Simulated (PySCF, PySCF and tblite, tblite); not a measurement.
# C₉H₁₀: conformers and averaged spectra, part 3 of 3

PySCF and tblite. Atoms count from 0.

## 14. Shieldings, conformer 2: WP04/pcSseg-1

What the job is given:

```
{"job": {"xc": "WP04", "basis": "pcSseg-1", "kind": "nmr", "pop": false}, "charge": 0, "multiplicity": 1}
C      2.798700     0.328466    -0.205900
C      1.965163     1.381306    -0.581253
C      0.591655     1.177952    -0.699690
C      0.027813    -0.077949    -0.446442
C     -1.440655    -0.302768    -0.606274
C     -2.436302     0.558547     0.113866
C     -2.259166    -0.877404     0.512597
C      0.875190    -1.126526    -0.069852
C      2.249182    -0.927300     0.049644
H      3.875469     0.487373    -0.109434
H      2.387600     2.369458    -0.780461
H     -0.061160     2.005160    -0.991029
H     -1.733220    -0.619034    -1.615328
H     -2.043886     1.322776     0.790694
H     -3.350051     0.847540    -0.411387
H     -1.747044    -1.079522     1.457607
H     -3.049204    -1.591013     0.265938
H      0.444979    -2.110690     0.134253
H      2.895133    -1.757124     0.347470
```

Standard output:

```text
coarse grid: 15976 points
cycle   1  E = -357.5108367967  dE =  1.211e+00  |g| = 6.622e-01  |ddm| = 4.313e+00
cycle   2  E = -357.4710605155  dE =  3.978e-02  |g| = 7.765e-01  |ddm| = 1.612e+00
cycle   3  E = -357.6338660585  dE = -1.628e-01  |g| = 5.054e-02  |ddm| = 8.860e-01
cycle   4  E = -357.6341995594  dE = -3.335e-04  |g| = 3.030e-02  |ddm| = 8.238e-02
cycle   5  E = -357.6343894266  dE = -1.899e-04  |g| = 1.529e-02  |ddm| = 4.268e-02
cycle   6  E = -357.6344499167  dE = -6.049e-05  |g| = 4.602e-03  |ddm| = 1.788e-02
cycle   7  E = -357.6344555719  dE = -5.655e-06  |g| = 5.057e-04  |ddm| = 4.855e-03
final grid: 154592 points
cycle   8  E = -357.7181628560  dE = -6.971e-05  |g| = 8.601e-03  |ddm| = 5.770e-02
cycle   9  E = -357.7181552791  dE =  7.577e-06  |g| = 1.022e-02  |ddm| = 2.109e-02
cycle  10  E = -357.7181829555  dE = -2.768e-05  |g| = 9.209e-04  |ddm| = 1.161e-02
cycle  11  E = -357.7181830926  dE = -1.371e-07  |g| = 6.066e-04  |ddm| = 1.498e-03
cycle  12  E = -357.7181831964  dE = -1.038e-07  |g| = 1.021e-04  |ddm| = 6.245e-04
cycle  13  E = -357.7181831986  dE = -2.188e-09  |g| = 4.447e-05  |ddm| = 1.331e-04
cycle  14  E = -357.7181831990  dE = -4.808e-10  |g| = 5.202e-06  |ddm| = 4.564e-05
converged SCF energy = -357.7181831990

GIAO shielding tensors (ppm)
atom      isotropic    diamagn.    paramagn.     s11        s22        s33       span
  0 C       40.804     254.101    -213.297    -67.890     27.952    162.351    230.240
  1 C       39.435     254.748    -215.313    -71.271     28.450    161.125    232.396
  2 C       36.217     252.785    -216.568    -71.095     27.209    152.537    223.632
  3 C       23.173     258.485    -235.312    -72.722    -12.379    154.620    227.342
  4 C      152.972     249.640     -96.668    116.470    142.374    200.071     83.601
  5 C      163.609     255.459     -91.851    134.074    158.583    198.169     64.094
  6 C      163.581     255.211     -91.630    134.056    158.545    198.143     64.086
  7 C       36.180     252.971    -216.791    -71.150     27.168    152.522    223.671
  8 C       39.435     254.801    -215.366    -71.281     28.460    161.127    232.408
  9 H       24.578      28.902      -4.325     21.325     25.197     27.211      5.886
 10 H       24.514      30.058      -5.545     21.130     24.809     27.602      6.471
 11 H       24.403      34.144      -9.741     20.373     22.632     30.204      9.831
 12 H       29.687      30.892      -1.206     24.407     26.968     37.684     13.277
 13 H       31.006      33.271      -2.265     26.125     29.106     37.788     11.662
 14 H       30.788      29.512       1.277     25.569     27.118     39.678     14.109
 15 H       31.013      33.275      -2.262     26.143     29.113     37.783     11.640
 16 H       30.788      29.549       1.239     25.577     27.111     39.676     14.099
 17 H       24.400      34.289      -9.888     20.374     22.628     30.199      9.825
 18 H       24.512      30.203      -5.691     21.132     24.807     27.598      6.466
```

Wall time 24 s (1 thread of Arm Neoverse V2, shared host); peak memory 1.1 GiB.

Key values: HOMO -8.05 eV, LUMO -2.23 eV; dipole 0.29 D.

## 15. Single-point energy, conformer 2: BP86/cc-pVDZ

Changed since step 14:

```diff
@@ -1,2 +1,2 @@
-{"job": {"xc": "WP04", "basis": "pcSseg-1", "kind": "nmr", "pop": false}, "charge": 0, "multiplicity": 1}
+{"job": {"xc": "BP86", "basis": "cc-pVDZ", "kind": "sp"}, "charge": 0, "multiplicity": 1}
 C      2.798700     0.328466    -0.205900
```

Standard output:

```text
coarse grid: 15976 points
cycle   1  E = -348.8363878572  dE =  1.140e+00  |g| = 5.575e-01  |ddm| = 9.108e+00
cycle   2  E = -348.7513921315  dE =  8.500e-02  |g| = 7.993e-01  |ddm| = 2.868e+00
cycle   3  E = -348.9308866316  dE = -1.795e-01  |g| = 4.993e-02  |ddm| = 1.557e+00
cycle   4  E = -348.9313057845  dE = -4.192e-04  |g| = 2.918e-02  |ddm| = 1.306e-01
cycle   5  E = -348.9314903724  dE = -1.846e-04  |g| = 1.457e-02  |ddm| = 6.444e-02
cycle   6  E = -348.9315470688  dE = -5.670e-05  |g| = 4.813e-03  |ddm| = 2.650e-02
cycle   7  E = -348.9315529969  dE = -5.928e-06  |g| = 7.207e-04  |ddm| = 8.027e-03
final grid: 154592 points
cycle   8  E = -348.9536812244  dE = -4.434e-05  |g| = 7.336e-03  |ddm| = 8.926e-02
cycle   9  E = -348.9536642048  dE =  1.702e-05  |g| = 1.057e-02  |ddm| = 3.469e-02
cycle  10  E = -348.9536953493  dE = -3.114e-05  |g| = 1.490e-03  |ddm| = 2.050e-02
cycle  11  E = -348.9536960464  dE = -6.971e-07  |g| = 4.266e-04  |ddm| = 2.842e-03
cycle  12  E = -348.9536960973  dE = -5.086e-08  |g| = 7.145e-05  |ddm| = 6.845e-04
cycle  13  E = -348.9536960985  dE = -1.203e-09  |g| = 2.787e-05  |ddm| = 1.499e-04
cycle  14  E = -348.9536960987  dE = -1.909e-10  |g| = 5.585e-06  |ddm| = 4.644e-05
converged SCF energy = -348.9536960987
```

Run time: 23 s. Hardware: 1 thread of Arm Neoverse V2, shared host; peak memory 0.7 GiB.

This run: HOMO -5.91 eV, LUMO -1.01 eV; dipole 0.31 D.

## 16. The ensemble: properties at WP04/pcSseg-1

What the job is given:

```
{"job": {"study": "conf", "smiles": "c1ccc(C2CC2)cc1", "search": {"seed": 4723, "n_embed": 90, "ff_keep": 14, "window": 3.0, "nmax": 8, "temps": [150, 200, 250, 298.15, 400], "t_ref": 298.15, "order": 0.0005, "geom": true}, "level": {"nmr": {"xc": "WP04", "basis": "pcSseg-1"}, "sp": {"xc": "BP86", "basis": "cc-pVDZ"}, "change": "WP04/pcSseg-1; energies BP86/cc-pVDZ", "top": 4}, "kind": "conf"}, "charge": 0, "multiplicity": 1}
C     -2.809160     0.120172    -0.260782
C     -2.371222    -0.442699     0.936072
C     -1.007576    -0.560386     1.197763
C     -0.051852    -0.120421     0.273829
C      1.393816    -0.265910     0.587021
C      2.404287     0.755847     0.131603
C      2.397880    -0.601822    -0.486728
C     -0.506952     0.444487    -0.926262
C     -1.868675     0.563369    -1.190401
H     -3.877446     0.213899    -0.469255
H     -3.096354    -0.794386     1.674244
H     -0.672788    -1.003834     2.139516
H      1.582119    -0.713767     1.567077
H      2.030200     1.598205    -0.457230
H      3.212597     1.014867     0.820516
H      2.017629    -0.706966    -1.506862
H      3.201786    -1.297992    -0.233485
H      0.210700     0.799284    -1.671162
H     -2.198793     1.007304    -2.132932
```

Standard output:

```text
conformer  sym    E(xTB)   E(DFT)   G(298.15 K)  weight  dipole/D
    1     Cs      0.000    0.000    0.000   0.7142    0.580
    2     Cs      1.444    1.086    0.543   0.2858    0.307

mean shielding (ppm) by class
class atoms           150 K      200 K      250 K   298.15 K      400 K
  0 C  0             41.952     41.854     41.767     41.699     41.599
  1 C  1,8           39.233     39.251     39.266     39.278     39.295
  2 C  2,7           42.064     41.565      41.12     40.774      40.26
  3 C  3               21.8     21.917     22.021     22.102     22.222
  4 C  4            152.993    152.991    152.989    152.988    152.986
  5 C  5,6          157.564    158.077    158.535    158.891    159.419
  6 H  9             24.639     24.634     24.629     24.625      24.62
  7 H  10,18         24.561     24.557     24.553     24.551     24.546
  8 H  11,17         24.819     24.783     24.752     24.727     24.691
  9 H  12            30.042     30.012     29.985     29.964     29.933
 10 H  13,15         30.881     30.892     30.902      30.91     30.921
 11 H  14,16         30.579     30.597     30.612     30.625     30.643
```

Against the first level, at 298 K (shifts, ppm; largest changes first):

```csv
atoms,WP04/pcSseg-1 in chloroform,WP04/pcSseg-1,change
C3,151.8,150.3,-1.4
"C2, C7",132.6,131.7,-0.9
"C1, C8",133.9,133.2,-0.8
C0,131.3,130.7,-0.6
"C5, C6",13.8,13.6,-0.3
C4,19.7,19.5,-0.2
"H11, H17",6.99,6.84,-0.16
"H10, H18",7.15,7.01,-0.14
H9,7.06,6.94,-0.13
H12,1.72,1.60,-0.12
```

Weights: from CAM-B3LYP/def2-SVPD in chloroform energies 1: 71 %, 2: 29 %; from BP86/cc-pVDZ energies 1: 71 %, 2: 29 % (with a dispersion term where the level has one and the same thermal terms, so they don't follow from the SCF energies alone).

## 17. What came out

The summary covers parts 1 to 3.

| quantity | value |
| --- | --- |
| conformers | 2; the first in weight is no. 1 (Cs), 71 % at 298 K |
| root-mean-square dipole | 0.63 D |
| averaged $^{13}$C shifts (WP04/pcSseg-1 in chloroform) | 151.8, 133.9, 132.6, 131.3, 19.7, 13.8 ppm |
| averaged $^{1}$H shifts (WP04/pcSseg-1 in chloroform) | 7.15, 7.06, 6.99, 1.72, 1.02, 0.70 ppm |

What this shows: Conformer 1 leads with 71 % at 298 K, and its share goes from 92 % at 150 K to 63 % at 400 K. Among conformers over 5 %, C5, C6 differ by 6.7 ppm, while the average moves by 1.9 ppm from 150 to 400 K. Against 2 measured $^{13}$C shifts the average misses by 4.5 ppm, the leading conformer alone by 5.4 ppm. Against 1 measured $^{1}$H shift the average misses by 0.11 ppm, the leading conformer alone by 0.19 ppm. Vibration is missing from the shifts, so part of that gap is not the functional's. Going from WP04/pcSseg-1 in chloroform to WP04/pcSseg-1 moves C3 most, by 1.4 ppm; the energies behind both averages, dispersion terms included where typed, rank the same conformer first.
